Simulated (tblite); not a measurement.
**C2H4GeO (SMILES C#C[O][GeH3]): levels of theory compared**

Aim: a comparison of 3 runs (GFN1-xTB, GFN2-xTB, IPEA1-xTB) of C2H4GeO. 

Program for the calculation: tblite 0.8.0.

16 further runs of the same task are left out: 16 set aside as unsound or not needed.

### 1 The molecule

C2H4GeO has 8 atoms, charge 0, and is taken as a singlet. SMILES: `C#C[O][GeH3]`. One bond was lengthened or shortened from a relaxed shape.

Bond lengths: C1–C2 1.197 Å, C2–O3 1.295 Å, O3–Ge4 1.763 Å, C1–H5 1.045 Å, Ge4–H6 1.727 Å, Ge4–H7 1.502 Å, Ge4–H8 1.490 Å. Angles: C1–C2–O3 177.3°, C2–O3–Ge4 130.3°, C2–C1–H5 178.8°, O3–Ge4–H6 109.2°, O3–Ge4–H7 109.2°, O3–Ge4–H8 98.5°, H6–Ge4–H7 110.8°, H6–Ge4–H8 114.1°, H7–Ge4–H8 114.1°.

### 2 Energy and forces at GFN1-xTB (run 1)

calc.py

```python
"""GFN1-xTB energy and gradient with ASE"""
import json
import numpy as np
from ase import Atoms
from ase.units import Bohr
from tblite.ase import TBLite
from ase.units import kcal, mol as mol_
from ase.units import Debye

molecule = Atoms(["C", "C", "O", "Ge", "H", "H", "H", "H"], positions=Bohr * np.array([
    [3.966272, 2.250235, 0.320070],
    [2.478453, 0.552883, 0.455753],
    [0.952197, -1.350430, 0.647541],
    [-2.125543, -1.775638, -0.555723],
    [5.284867, 3.718647, 0.237376],
    [-4.099553, 0.493861, 0.712502],
    [-2.057116, -1.584775, -3.387364],
    [-2.597219, -4.376921, 0.411911],
]))
start = molecule.get_positions()

molecule.calc = TBLite(method="GFN1-xTB", accuracy=0.1)
print(f"E: {molecule.get_potential_energy() / (kcal / mol_):.6f} kcal/mol")
print(f"Dipole: {np.linalg.norm(molecule.get_dipole_moment()) / Debye:.4f} D")
print("Charges:", np.round(molecule.get_charges(), 4))
print("Forces (eV/angstrom):")
for a, F in zip(molecule, molecule.get_forces()):
    print(f"{a.symbol:<2} {F[0]:11.6f} {F[1]:11.6f} {F[2]:11.6f}")
json.dump(dict(energy=molecule.get_potential_energy(), forces=molecule.get_forces().tolist(), dipole=molecule.get_dipole_moment().tolist(), charges=molecule.get_charges().tolist(),
               symbols=molecule.get_chemical_symbols(), start=start.tolist(), final=molecule.positions.tolist()), open("results.json", "w"))
```

On the command line:

```bash
python calc.py
```

Standard output:

```text
------------------------------------------------------------
  cycle        total energy    energy error   density error
------------------------------------------------------------
      1     -12.31491148245  -1.2489775E+01   6.3609930E-01
      2     -12.57792358647  -2.6301210E-01   3.3759656E-01
      3     -12.57746629133   4.5729514E-04   2.2171282E-01
      4     -12.66305090722  -8.5584616E-02   4.5146416E-02
      5     -12.66817332138  -5.1224142E-03   1.3470617E-02
      6     -12.66835000335  -1.7668198E-04   5.1200929E-03
      7     -12.66835455005  -4.5466956E-06   1.3130532E-03
      8     -12.66835742698  -2.8769322E-06   4.2225321E-04
      9     -12.66835756980  -1.4281631E-07   2.8407232E-04
     10     -12.66835778671  -2.1691186E-07   2.0492048E-05
     11     -12.66835778801  -1.3072086E-09   4.7719597E-06
     12     -12.66835778805  -3.9898751E-11   1.0345154E-06
------------------------------------------------------------

 total:                                   0.011 sec
E: -7949.514531 kcal/mol
Dipole: 1.6064 D
Charges: [-0.232   0.2765 -0.4087  0.3757  0.0776 -0.0525 -0.0212 -0.0154]
Forces (eV/angstrom):
C    -0.049051    0.073034   -0.052385
C    -0.114871   -0.211263    0.027848
O     0.585268   -0.028931    0.294732
Ge   -1.809804    1.100299    0.407860
H     0.271345    0.302880   -0.014119
H     1.312830   -1.555558   -0.912537
H    -0.059036    0.094147    0.304559
H    -0.136681    0.225391   -0.055958
```

Wall time 0.51 s (1 thread of Intel Xeon at 2.50GHz (Skylake/Cascade Lake), shared host).

### 3 Energy and gradient at GFN2-xTB (run 2)

job.py

```python
"""GFN2-xTB energy and gradient"""
import json
import numpy as np
from tblite.interface import Calculator

symbols = ["C", "C", "O", "Ge", "H", "H", "H", "H"]
numbers = np.array([6, 6, 8, 32, 1, 1, 1, 1])
positions = np.array([  # bohr
    [3.966272, 2.250235, 0.320070],
    [2.478453, 0.552883, 0.455753],
    [0.952197, -1.350430, 0.647541],
    [-2.125543, -1.775638, -0.555723],
    [5.284867, 3.718647, 0.237376],
    [-4.099553, 0.493861, 0.712502],
    [-2.057116, -1.584775, -3.387364],
    [-2.597219, -4.376921, 0.411911],
])

tb = Calculator("GFN2-xTB", numbers, positions, charge=0, uhf=0)
tb.set("accuracy", 0.1)
sp = tb.singlepoint()

print(f"E(total): {sp.get('energy') * 627.5095:.8f} kcal/mol")
eps = np.atleast_2d(sp.get("orbital-energies")) * 27.211386
occ = np.atleast_2d(sp.get("orbital-occupations"))
filled = occ.sum(axis=0) if eps.shape[0] == 1 else occ[0]
homo = np.nonzero(filled > 0.5)[0].max()
print("  MO   occupation   energy/eV")
for i in range(max(0, homo - 4), min(eps.shape[1], homo + 5)):
    print(f"{i + 1:4d} {filled[i]:10.4f} {eps[0, i]:12.4f}")
mu = sp.get("dipole") * 2.541746
print(f"Dipole moment: {np.linalg.norm(mu):.4f} D, components " + " ".join(f"{c:.4f}" for c in mu))
q = sp.get("charges")
g = sp.get("gradient")
print("atom     charge      dE/dx        dE/dy        dE/dz   (Eh/bohr)")
for i, s in enumerate(symbols):
    print(f"{s:<2}{i + 1:<3} {q[i]:9.4f} {g[i, 0]:12.7f} {g[i, 1]:12.7f} {g[i, 2]:12.7f}")
print(f"gradient norm {np.linalg.norm(g):.6f} Eh/bohr")
out = {k: np.asarray(sp.get(k)).tolist() for k in ("energy", "gradient", "charges", "dipole", "orbital-energies", "orbital-occupations")}
out.update(symbols=symbols, positions=(positions * 0.529177210903).tolist())
json.dump(out, open("results.json", "w"))
```

On the command line:

```bash
python job.py
```

Standard output:

```text
------------------------------------------------------------
  cycle        total energy    energy error   density error
------------------------------------------------------------
      1     -12.16869526322  -1.2342302E+01   3.9892068E-01
      2     -12.19991374074  -3.1218478E-02   1.7710227E-01
      3     -12.15581105443   4.4102686E-02   1.2620832E-01
      4     -12.23269122284  -7.6880168E-02   5.5710606E-02
      5     -12.23910724741  -6.4160246E-03   3.7051797E-02
      6     -12.24196967487  -2.8624275E-03   4.1404646E-03
      7     -12.24199038242  -2.0707551E-05   3.0723829E-03
      8     -12.24199278400  -2.4015735E-06   1.0795465E-03
      9     -12.24199522125  -2.4372558E-06   2.9554347E-04
     10     -12.24199533506  -1.1381024E-07   3.7207602E-05
     11     -12.24199533713  -2.0688784E-09   1.0786163E-05
     12     -12.24199533716  -3.2459369E-11   9.6017978E-06
     13     -12.24199533728  -1.1593748E-10   8.9080242E-07
------------------------------------------------------------

 total:                                   0.008 sec
E(total): -7681.96837310 kcal/mol
  MO   occupation   energy/eV
   7     2.0000     -13.3509
   8     2.0000     -12.3983
   9     2.0000     -12.0674
  10     2.0000     -10.7121
  11     2.0000     -10.5726
  12     0.0000      -4.8252
  13     0.0000      -4.3536
  14     0.0000      -3.6143
  15     0.0000      -3.5053
Dipole moment: 1.4512 D, components -1.0027 -0.4465 -0.9494
atom     charge      dE/dx        dE/dy        dE/dz   (Eh/bohr)
C 1     -0.1713    0.0001482   -0.0000570    0.0000638
C 2      0.1215   -0.0003925    0.0007742   -0.0002903
O 3     -0.2449    0.0008798   -0.0007707    0.0006418
Ge4      0.2205    0.0165569   -0.0218855   -0.0134300
H 5      0.0878   -0.0001125   -0.0001618   -0.0000085
H 6     -0.0413   -0.0186193    0.0223224    0.0129347
H 7      0.0102    0.0005945   -0.0015705    0.0017217
H 8      0.0174    0.0009449    0.0013489   -0.0016333
gradient norm 0.044267 Eh/bohr
```

It took 0.4 s on 1 thread of Intel Xeon at 2.50GHz (Skylake/Cascade Lake), shared host.

### 4 Energy and gradient at IPEA1-xTB (run 3)

molecule.xyz

```xyz
8
start geometry
C      2.098861     1.190773     0.169374
C      1.311541     0.292573     0.241174
O      0.503881    -0.714617     0.342664
Ge    -1.124789    -0.939627    -0.294076
H      2.796631     1.967823     0.125614
H     -2.169390     0.261340     0.377040
H     -1.088579    -0.838627    -1.792516
H     -1.374389    -2.316167     0.217974
```

job.py

```python
import json
import numpy as np
from tblite.interface import Calculator
from tblite.interface import symbols_to_numbers

symbols = list(map(str, np.loadtxt("molecule.xyz", skiprows=2, usecols=0, dtype=str, ndmin=1)))
numbers = np.array(symbols_to_numbers(symbols))
positions = np.loadtxt("molecule.xyz", skiprows=2, usecols=(1, 2, 3), ndmin=2) / 0.529177210903

calc = Calculator("IPEA1-xTB", numbers, positions, charge=0, uhf=0)
calc.set("verbosity", 0)
calc.set("accuracy", 0.1)
calc.add("spin-polarization", 1.0)
sp = calc.singlepoint()

print(f"E(total): {sp.get('energy') * 2625.4996:.8f} kJ/mol")
eps = np.atleast_2d(sp.get("orbital-energies")) * 27.211386
occ = np.atleast_2d(sp.get("orbital-occupations"))
filled = occ.sum(axis=0) if eps.shape[0] == 1 else occ[0]
homo = np.nonzero(filled > 0.5)[0].max()
print(f"HOMO {eps[0, homo]:.4f} eV")
if homo + 1 < eps.shape[1]:
    print(f"LUMO {eps[0, homo + 1]:.4f} eV, gap {eps[0, homo + 1] - eps[0, homo]:.4f} eV")
mu = sp.get("dipole") * 2.541746
print(f"Dipole moment: {np.linalg.norm(mu):.4f} D, components " + " ".join(f"{c:.4f}" for c in mu))
q = sp.get("charges")
g = sp.get("gradient")
print("atom     charge      dE/dx        dE/dy        dE/dz   (Eh/bohr)")
for i, s in enumerate(symbols):
    print(f"{s:<2}{i + 1:<3} {q[i]:9.4f} {g[i, 0]:12.7f} {g[i, 1]:12.7f} {g[i, 2]:12.7f}")
print(f"gradient norm {np.linalg.norm(g):.6f} Eh/bohr")
out = {k: np.asarray(sp.get(k)).tolist() for k in ("energy", "gradient", "charges", "dipole", "orbital-energies", "orbital-occupations")}
out.update(symbols=symbols, positions=(positions * 0.529177210903).tolist())
json.dump(out, open("results.json", "w"))
```

On the command line:

```bash
python job.py
```

Standard output:

```text
E(total): -36525.77235868 kJ/mol
HOMO -11.8942 eV
LUMO -7.2696 eV, gap 4.6246 eV
Dipole moment: 0.7831 D, components -0.1248 0.1227 -0.7633
atom     charge      dE/dx        dE/dy        dE/dz   (Eh/bohr)
C 1     -0.0897    0.0007769   -0.0066925    0.0032422
C 2      0.0944    0.0035038    0.0009875    0.0017854
O 3     -0.1579   -0.0135086    0.0113016   -0.0122222
Ge4     -0.1401    0.0402273   -0.0393068   -0.0146316
H 5      0.0980   -0.0073269   -0.0051255   -0.0010114
H 6      0.0520   -0.0347588    0.0448101    0.0277965
H 7      0.0690    0.0058143   -0.0021169   -0.0066892
H 8      0.0744    0.0052719   -0.0038575    0.0017303
gradient norm 0.090043 Eh/bohr
```

Wall time 0.45 s (1 thread of Intel Xeon at 2.50GHz (Skylake/Cascade Lake), shared host).

### 5 The series

```
run      level  spin polarization  energy (Eh)  dipole moment (D)  largest force (eV/Å)  wall time
  1   GFN1-xTB                  –   -12.668358               1.61                 2.231     0.51 s
  2   GFN2-xTB                  –   -12.241995               1.45                 1.636      0.4 s
  3  IPEA1-xTB                  1   -13.911932               0.78                 3.248     0.45 s
```

### 6 Results

| quantity | value |
| --- | --- |
| run 3: total energy | -13.91193 Eh |
| run 3: dipole moment | 0.78 D |
| run 3: HOMO energy | -11.89 eV |
| run 3: LUMO energy | -7.27 eV |
| run 3: HOMO–LUMO gap | 4.62 eV |
| run 3: largest force on an atom | 3.248 eV/Å |

In words: The dipole moment (its size) runs from 0.78 D (IPEA1-xTB) to 1.61 D (GFN1-xTB). Force-field and semi-empirical energies have zeros of their own, so their totals don't compare. All runs together took 1.4 s, the longest 0.51 s.
